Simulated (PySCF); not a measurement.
# VH₆S₆ (-3): ligand-field states, part 2 of 2

PySCF 2.14.0. Atoms count from 0. The steps go on from the part before.

### Step 6. Ligand-field states: state-averaged CASSCF (bond length × 1.02) in water

What the job is given:

```
{"job": {"kind": "lf", "basis": {"metal": "x2c-TZVPall", "ligand": "x2c-SVPall"}, "nevpt": true, "solvent": "water", "reuse": true}, "charge": -3, "metal": "V", "open_shell": "d2"}
V      0.000000     0.000000     0.000000
S      0.000000     0.000000     2.427600
H      1.320000     0.000000     2.677600
S      0.000000     0.000000    -2.427600
H     -1.320000     0.000000    -2.677600
S      2.427600     0.000000     0.000000
H      2.677600     1.320000     0.000000
S     -2.427600     0.000000     0.000000
H     -2.677600    -1.320000     0.000000
S      0.000000     2.427600     0.000000
H      0.000000     2.677600     1.320000
S     -0.000000    -2.427600     0.000000
H     -0.000000    -2.677600    -1.320000
```

Method: state-averaged CASSCF of the metal d shell, SC-NEVPT2 on the averaged canonical orbitals, state-interaction spin-orbit coupling.

Output:

```text
basis functions 186, electrons 128, active (2e, 5o)
start from the orbitals of the previous structure
stage 1: DIIS on the effective Fock matrix, level shift 0.30
cycle   1  E = -3341.4965409400  dE = -3.341e+03  max|g| = 2.109e+00
cycle   2  E = -3342.8197527754  dE = -1.323e+00  max|g| = 2.191e-01
cycle   3  E = -3342.8920178295  dE = -7.227e-02  max|g| = 7.042e-02
cycle   4  E = -3342.8945869629  dE = -2.569e-03  max|g| = 8.179e-02
cycle   5  E = -3342.8958072912  dE = -1.220e-03  max|g| = 7.593e-02
cycle   6  E = -3342.9051030474  dE = -9.296e-03  max|g| = 3.267e-02
cycle   7  E = -3342.9059978799  dE = -8.948e-04  max|g| = 2.775e-02
cycle   8  E = -3342.9051588624  dE =  8.390e-04  max|g| = 3.829e-02
cycle   9  E = -3342.9023344360  dE =  2.824e-03  max|g| = 5.666e-02
cycle  10  E = -3342.8944382176  dE =  7.896e-03  max|g| = 8.688e-02
cycle  11  E = -3342.8635351386  dE =  3.090e-02  max|g| = 1.714e-01
cycle  12  E = -3342.7655626537  dE =  9.797e-02  max|g| = 3.319e-01
cycle  13  E = -3342.4814433761  dE =  2.841e-01  max|g| = 7.152e-01
cycle  14  E = -3341.7850936378  dE =  6.963e-01  max|g| = 1.379e+00
cycle  15  E = -3340.7010555641  dE =  1.084e+00  max|g| = 2.040e+00
stage 2: quasi-Newton rotations from the point of smallest gradient
cycle  17  E = -3342.9071314950  dE = -1.134e-03  max|g| = 9.580e-03
cycle  18  E = -3342.9073401469  dE = -2.087e-04  max|g| = 6.983e-03
cycle  19  E = -3342.9073835531  dE = -4.341e-05  max|g| = 1.179e-03
cycle  20  E = -3342.9073865221  dE = -2.969e-06  max|g| = 2.821e-04
cycle  21  E = -3342.9073868630  dE = -3.410e-07  max|g| = 9.744e-05
cycle  22  E = -3342.9073868840  dE = -2.098e-08  max|g| = 2.005e-05
cycle  23  E = -3342.9073868854  dE = -1.387e-09  max|g| = 5.012e-06
converged average energy = -3342.9073868854

 mult deg   label        CASSCF/cm-1   NEVPT2/cm-1
   3   1   3Ag                 0.0           0.0
   3   2   3Eg                22.7          34.6
   1   2   1Eg             12965.5       10887.7
   1   1   1Ag             13049.9       10987.9
   1   2   1Eg             13405.0       11166.3
   3   1   3Ag             13236.9       16245.8
   3   2   3Eg             13319.0       16333.0
   1   1   1Ag             27105.5       23911.2
   3   1   3Ag             24884.8       24629.4
   3   2   3Eg             25089.0       24807.1
   1   1   1Ag             27313.0       27936.7
   1   2   1Eg             27324.0       27962.4
   1   1   1Ag             30194.4       30710.2
   1   2   1Eg             30284.0       30804.9
   3   1   3Ag             28332.3       33986.1
   1   2   1Eg             41754.2       45051.9
   1   1   1Ag             59882.9       56799.0

spin-orbit levels / cm-1
      0.00  x1  3Ag 0.71 3Eg 0.29
      1.78  x2  3Ag 0.56 3Eg 0.43
     18.90  x2  3Eg 0.99
    247.43  x2  3Eg 0.57 3Ag 0.43
    266.59  x1  3Eg 1.00
    374.29  x1  3Eg 0.71 3Ag 0.29
  10990.18  x2  1Eg 1.00
  11090.15  x1  1Ag 1.00
  11277.08  x2  1Eg 1.00
  16312.47  x1  3Ag 0.65 3Eg 0.35
  16345.45  x2  3Ag 0.86 3Eg 0.14
  16405.18  x1  3Eg 1.00
  16443.89  x1  3Eg 0.65 3Ag 0.35
  16465.97  x2  3Eg 0.86 3Ag 0.14
  16493.00  x2  3Eg 1.00
  23992.97  x1  1Ag 0.96
  24697.95  x1  3Ag 0.73 3Eg 0.23 1Ag 0.04
  24714.39  x2  3Ag 0.88 3Eg 0.12
  24843.50  x1  3Eg 1.00
  24912.23  x1  3Eg 0.75 3Ag 0.25
  24947.49  x2  3Eg 0.88 3Ag 0.12
  24994.47  x2  3Eg 1.00
  28049.96  x1  1Ag 1.00
  28074.62  x2  1Eg 1.00
  30823.73  x1  1Ag 1.00
  30918.38  x2  1Eg 1.00
  34105.76  x1  3Ag 1.00
  34106.19  x2  3Ag 1.00
  45166.96  x2  1Eg 1.00
  56915.46  x1  1Ag 1.00
```

Wall time 20 s (1 thread of AMD EPYC 9R14, shared host); peak memory 0.62 GiB.

Warnings kept with the result: spin Hamiltonian not valid, low-lying orbital states.

In short:

```
             quantity     value
spin-orbit constant ζ  174 cm⁻¹
```

Powder susceptibility:

```
T (K)  χT (cm³ K/mol)  μ(eff)
    2           0.117    0.97
   20           0.189    1.23
  100           0.475    1.95
  300           0.932    2.73
```

### Step 7. Ligand-field states: state-averaged CASSCF (bond length × 1.05) in water

What the job is given:

```
{"job": {"kind": "lf", "basis": {"metal": "x2c-TZVPall", "ligand": "x2c-SVPall"}, "nevpt": true, "solvent": "water", "reuse": true}, "charge": -3, "metal": "V", "open_shell": "d2"}
V      0.000000     0.000000     0.000000
S      0.000000     0.000000     2.499000
H      1.320000     0.000000     2.749000
S      0.000000     0.000000    -2.499000
H     -1.320000     0.000000    -2.749000
S      2.499000     0.000000     0.000000
H      2.749000     1.320000     0.000000
S     -2.499000     0.000000     0.000000
H     -2.749000    -1.320000     0.000000
S      0.000000     2.499000     0.000000
H      0.000000     2.749000     1.320000
S     -0.000000    -2.499000     0.000000
H     -0.000000    -2.749000    -1.320000
```

Method: state-averaged CASSCF of the metal d shell, SC-NEVPT2 on the averaged canonical orbitals, state-interaction spin-orbit coupling.

Output:

```text
basis functions 186, electrons 128, active (2e, 5o)
start from the orbitals of the previous structure
stage 1: DIIS on the effective Fock matrix, level shift 0.30
cycle   1  E = -3342.3431106951  dE = -3.342e+03  max|g| = 1.309e+00
cycle   2  E = -3342.8920592245  dE = -5.489e-01  max|g| = 1.620e-01
cycle   3  E = -3342.9214334111  dE = -2.937e-02  max|g| = 6.204e-02
cycle   4  E = -3342.9146469285  dE =  6.786e-03  max|g| = 1.137e-01
cycle   5  E = -3342.9072477187  dE =  7.399e-03  max|g| = 1.020e-01
cycle   6  E = -3342.9027865453  dE =  4.461e-03  max|g| = 1.189e-01
cycle   7  E = -3342.8923966692  dE =  1.039e-02  max|g| = 1.398e-01
cycle   8  E = -3342.7758471881  dE =  1.165e-01  max|g| = 3.268e-01
cycle   9  E = -3342.3293884773  dE =  4.465e-01  max|g| = 8.939e-01
cycle  10  E = -3340.9743814490  dE =  1.355e+00  max|g| = 1.942e+00
cycle  11  E = -3338.6261859897  dE =  2.348e+00  max|g| = 2.203e+00
cycle  12  E = -3337.4681243760  dE =  1.158e+00  max|g| = 2.036e+00
cycle  13  E = -3337.2869266799  dE =  1.812e-01  max|g| = 2.076e+00
cycle  14  E = -3337.3568466906  dE = -6.992e-02  max|g| = 2.047e+00
cycle  15  E = -3337.2886570095  dE =  6.819e-02  max|g| = 2.068e+00
stage 2: quasi-Newton rotations from the point of smallest gradient
cycle  17  E = -3342.9295250622  dE = -8.092e-03  max|g| = 5.768e-02
cycle  18  E = -3342.9325389742  dE = -3.014e-03  max|g| = 1.000e-02
cycle  19  E = -3342.9326366562  dE = -9.768e-05  max|g| = 1.315e-03
cycle  20  E = -3342.9326449462  dE = -8.290e-06  max|g| = 5.388e-04
cycle  21  E = -3342.9326458461  dE = -8.999e-07  max|g| = 1.616e-04
cycle  22  E = -3342.9326459607  dE = -1.146e-07  max|g| = 6.144e-05
cycle  23  E = -3342.9326459754  dE = -1.469e-08  max|g| = 1.045e-05
cycle  24  E = -3342.9326459761  dE = -7.049e-10  max|g| = 4.079e-06
converged average energy = -3342.9326459761

 mult deg   label        CASSCF/cm-1   NEVPT2/cm-1
   3   1   3Ag                 0.0           0.0
   3   2   3Eg                 2.9           3.5
   1   2   1Eg             13222.1       11167.5
   1   1   1Ag             13283.5       11238.6
   1   2   1Eg             13714.2       11469.1
   3   1   3Ag             11349.0       14075.5
   3   2   3Eg             11430.3       14160.7
   3   1   3Ag             23328.2       22903.4
   3   2   3Eg             23582.1       22983.8
   1   1   1Ag             26881.9       24154.0
   1   2   1Eg             25907.4       26217.1
   1   1   1Ag             25920.2       26219.1
   1   1   1Ag             28690.7       28953.0
   1   2   1Eg             28779.5       29046.8
   3   1   3Ag             24516.7       29536.3
   1   2   1Eg             38238.4       41042.2
   1   1   1Ag             57538.9       53609.4

spin-orbit levels / cm-1
      0.00  x2  3Eg 0.74 3Ag 0.26
      4.13  x2  3Eg 0.75 3Ag 0.25
      5.50  x1  3Ag 0.67 3Eg 0.32
    253.80  x2  3Eg 0.51 3Ag 0.49
    258.84  x1  3Eg 1.00
    380.55  x1  3Eg 0.67 3Ag 0.33
  11280.73  x2  1Eg 0.99
  11351.40  x1  1Ag 0.99
  11598.57  x2  1Eg 1.00
  14159.67  x1  3Ag 0.64 3Eg 0.36
  14200.52  x2  3Ag 0.87 3Eg 0.13
  14259.27  x1  3Eg 0.99
  14292.41  x1  3Eg 0.64 3Ag 0.36
  14315.77  x2  3Eg 0.87 3Ag 0.13
  14341.75  x2  3Eg 1.00
  22908.73  x1  3Eg 0.50 3Ag 0.49
  22988.36  x2  3Ag 0.73 3Eg 0.27
  23036.27  x1  3Eg 1.00
  23141.50  x1  3Ag 0.51 3Eg 0.49
  23164.24  x2  3Eg 0.73 3Ag 0.27
  23194.76  x2  3Eg 1.00
  24300.35  x1  1Ag 0.99
  26343.73  x2  1Eg 1.00
  26350.50  x1  1Ag 1.00
  29085.97  x1  1Ag 1.00
  29179.51  x2  1Eg 1.00
  29678.54  x1  3Ag 1.00
  29681.16  x2  3Ag 1.00
  41177.06  x2  1Eg 1.00
  53746.03  x1  1Ag 1.00
```

Wall time 22 s (1 thread of AMD EPYC 9R14, shared host); peak memory 0.58 GiB.

Warnings kept with the result: spin Hamiltonian not valid, low-lying orbital states.

Key values:

```
             quantity     value
spin-orbit constant ζ  177 cm⁻¹
```

Powder susceptibility:

```
T (K)  χT (cm³ K/mol)  μ(eff)
    2           0.060    0.69
   20           0.165    1.15
  100           0.458    1.91
  300           0.927    2.72
```

### Step 8. Ligand-field states: state-averaged CASSCF (bond length × 1.09) in water

What the job is given:

```
{"job": {"kind": "lf", "basis": {"metal": "x2c-TZVPall", "ligand": "x2c-SVPall"}, "nevpt": true, "solvent": "water", "reuse": true}, "charge": -3, "metal": "V", "open_shell": "d2"}
V      0.000000     0.000000     0.000000
S      0.000000     0.000000     2.594200
H      1.320000     0.000000     2.844200
S      0.000000     0.000000    -2.594200
H     -1.320000     0.000000    -2.844200
S      2.594200     0.000000     0.000000
H      2.844200     1.320000     0.000000
S     -2.594200     0.000000     0.000000
H     -2.844200    -1.320000     0.000000
S      0.000000     2.594200     0.000000
H      0.000000     2.844200     1.320000
S     -0.000000    -2.594200     0.000000
H     -0.000000    -2.844200    -1.320000
```

Level: state-averaged CASSCF of the metal d shell, SC-NEVPT2 on the averaged canonical orbitals, state-interaction spin-orbit coupling.

Output:

```text
basis functions 186, electrons 128, active (2e, 5o)
start from the orbitals of the previous structure
stage 1: DIIS on the effective Fock matrix, level shift 0.30
cycle   1  E = -3342.1953994629  dE = -3.342e+03  max|g| = 1.353e+00
cycle   2  E = -3342.8906362746  dE = -6.952e-01  max|g| = 2.012e-01
cycle   3  E = -3342.9271210015  dE = -3.648e-02  max|g| = 9.490e-02
cycle   4  E = -3342.9219139474  dE =  5.207e-03  max|g| = 1.294e-01
cycle   5  E = -3342.8978351624  dE =  2.408e-02  max|g| = 1.382e-01
cycle   6  E = -3342.8675238295  dE =  3.031e-02  max|g| = 1.939e-01
cycle   7  E = -3342.7334068125  dE =  1.341e-01  max|g| = 4.077e-01
cycle   8  E = -3342.6220695051  dE =  1.113e-01  max|g| = 5.750e-01
cycle   9  E = -3342.0069379276  dE =  6.151e-01  max|g| = 1.252e+00
cycle  10  E = -3339.7698291862  dE =  2.237e+00  max|g| = 2.421e+00
cycle  11  E = -3337.7224653029  dE =  2.047e+00  max|g| = 1.897e+00
cycle  12  E = -3336.9421610298  dE =  7.803e-01  max|g| = 2.158e+00
cycle  13  E = -3336.5026819948  dE =  4.395e-01  max|g| = 2.164e+00
cycle  14  E = -3336.1363602069  dE =  3.663e-01  max|g| = 3.768e+00
cycle  15  E = -3334.7904222063  dE =  1.346e+00  max|g| = 4.381e+00
stage 2: quasi-Newton rotations from the point of smallest gradient
cycle  17  E = -3342.9416480970  dE = -1.453e-02  max|g| = 8.742e-02
cycle  18  E = -3342.9484239155  dE = -6.776e-03  max|g| = 1.103e-02
cycle  19  E = -3342.9486404587  dE = -2.165e-04  max|g| = 2.326e-03
cycle  20  E = -3342.9486637336  dE = -2.327e-05  max|g| = 1.152e-03
cycle  21  E = -3342.9486668772  dE = -3.144e-06  max|g| = 2.646e-04
cycle  22  E = -3342.9486672691  dE = -3.919e-07  max|g| = 1.053e-04
cycle  23  E = -3342.9486673127  dE = -4.360e-08  max|g| = 2.082e-05
cycle  24  E = -3342.9486673147  dE = -1.982e-09  max|g| = 7.170e-06
converged average energy = -3342.9486673147

 mult deg   label        CASSCF/cm-1   NEVPT2/cm-1
   3   2   3Eg                 0.0           0.0
   3   1   3Ag                18.1          28.4
   1   2   1Eg             13478.3       11474.9
   1   1   1Ag             13511.4       11513.9
   3   1   3Ag              9369.7       11815.2
   1   2   1Eg             14054.0       11824.2
   3   2   3Eg              9450.3       11897.6
   3   1   3Ag             21822.0       21041.7
   3   2   3Eg             22026.4       21104.3
   1   1   1Ag             26429.6       24220.6
   1   2   1Eg             24468.7       24435.9
   1   1   1Ag             24511.0       24468.9
   3   1   3Ag             20372.0       24939.3
   1   1   1Ag             27109.0       27119.0
   1   2   1Eg             27196.5       27212.1
   1   2   1Eg             34531.8       36823.1
   1   1   1Ag             55279.9       50454.9

spin-orbit levels / cm-1
      0.00  x2  3Eg 0.99
     15.91  x2  3Eg 0.57 3Ag 0.43
     25.58  x1  3Ag 0.64 3Eg 0.36
    266.96  x1  3Eg 1.00
    278.29  x2  3Ag 0.55 3Eg 0.45
    404.51  x1  3Eg 0.64 3Ag 0.36
  11496.34  x2  1Eg 0.79 3Ag 0.12 3Eg 0.09
  11536.25  x1  1Ag 0.80 3Eg 0.20
  11904.56  x1  3Ag 0.62 3Eg 0.38
  11947.76  x2  1Eg 0.85 3Ag 0.11
  12024.94  x2  3Ag 0.77 1Eg 0.12 1Eg 0.09
  12038.52  x1  3Eg 0.62 3Ag 0.38
  12087.75  x2  3Eg 0.95 1Eg 0.04
  12094.26  x2  3Eg 0.91 1Eg 0.07
  12098.90  x1  3Eg 0.80 1Ag 0.20
  21045.55  x1  3Eg 0.55 3Ag 0.45
  21124.50  x2  3Ag 0.68 3Eg 0.32
  21160.66  x1  3Eg 1.00
  21288.39  x1  3Ag 0.55 3Eg 0.45
  21301.29  x2  3Eg 0.68 3Ag 0.32
  21328.04  x2  3Eg 1.00
  24364.84  x1  1Ag 1.00
  24533.46  x2  1Eg 0.92 3Ag 0.08
  24549.40  x1  1Ag 0.90 3Ag 0.10
  25130.11  x2  3Ag 0.92 1Eg 0.08
  25145.00  x1  3Ag 0.90 1Ag 0.10
  27259.59  x1  1Ag 1.00
  27352.69  x2  1Eg 1.00
  36965.78  x2  1Eg 1.00
  50599.65  x1  1Ag 1.00
```

Wall time 21 s (1 thread of AMD EPYC 9R14, shared host); peak memory 0.57 GiB.

Key values:

```
             quantity     value
spin-orbit constant ζ  180 cm⁻¹
```

Powder susceptibility:

```
T (K)  χT (cm³ K/mol)  μ(eff)
    2           0.063    0.71
   20           0.155    1.11
  100           0.443    1.88
  300           0.922    2.72
```

### Step 9. The runs side by side

From the NEVPT2 states (cm⁻¹; the spread is that of the fitted one-electron ligand-field levels):

```
step             setting  ground state  next state  orbital spread  Racah B    ζ  μ(eff), 300 K
   2            as given           3Ag   3Eg at 61           18867      715  172           2.74
   3  bond length × 0.92           3Ag  3Eg at 213           27953      645  158           2.77
   4  bond length × 0.95           3Ag  3Eg at 146           24107      678  164           2.76
   5  bond length × 0.98           3Ag   3Eg at 91           20794      702  169           2.74
   6  bond length × 1.02           3Ag   3Eg at 35           17145      726  174           2.73
   7  bond length × 1.05           3Ag    3Eg at 4           14843      748  177           2.72
   8  bond length × 1.09           3Eg   3Ag at 28           12505      757  180           2.72
```

### Step 10. What came out

What follows sums up all 2 parts.

| quantity | value |
| --- | --- |
| spin-orbit constant ζ (step 2, state-averaged CASSCF in water) | 172 cm⁻¹ |
| ground multiplicity, μ(eff) at 300 K (step 2, 6 donors at 2.38 Å) | 3, 2.74 μB |
| ground multiplicity, μ(eff) at 300 K (step 3, 6 donors at 2.19 Å) | 3, 2.77 μB |
| ground multiplicity, μ(eff) at 300 K (step 4, 6 donors at 2.26 Å) | 3, 2.76 μB |
| ground multiplicity, μ(eff) at 300 K (step 5, 6 donors at 2.33 Å) | 3, 2.74 μB |
| ground multiplicity, μ(eff) at 300 K (step 6, 6 donors at 2.43 Å) | 3, 2.73 μB |
| ground multiplicity, μ(eff) at 300 K (step 7, 6 donors at 2.50 Å) | 3, 2.72 μB |
| ground multiplicity, μ(eff) at 300 K (step 8, 6 donors at 2.59 Å) | 3, 2.72 μB |

In step 2, χT goes from 0.09 at 2 K to 0.94 cm³ K/mol at 300 K, as higher levels fill or mix in. The spread of the ligand-field levels runs from 12505 cm⁻¹ (bond length × 1.09) to 27953 cm⁻¹ (bond length × 0.92); μ(eff) at 300 K: 2.72 to 2.77 μB. The bonding is strongly covalent, and an active space of the metal's shell alone is small for it, so these values are rough.
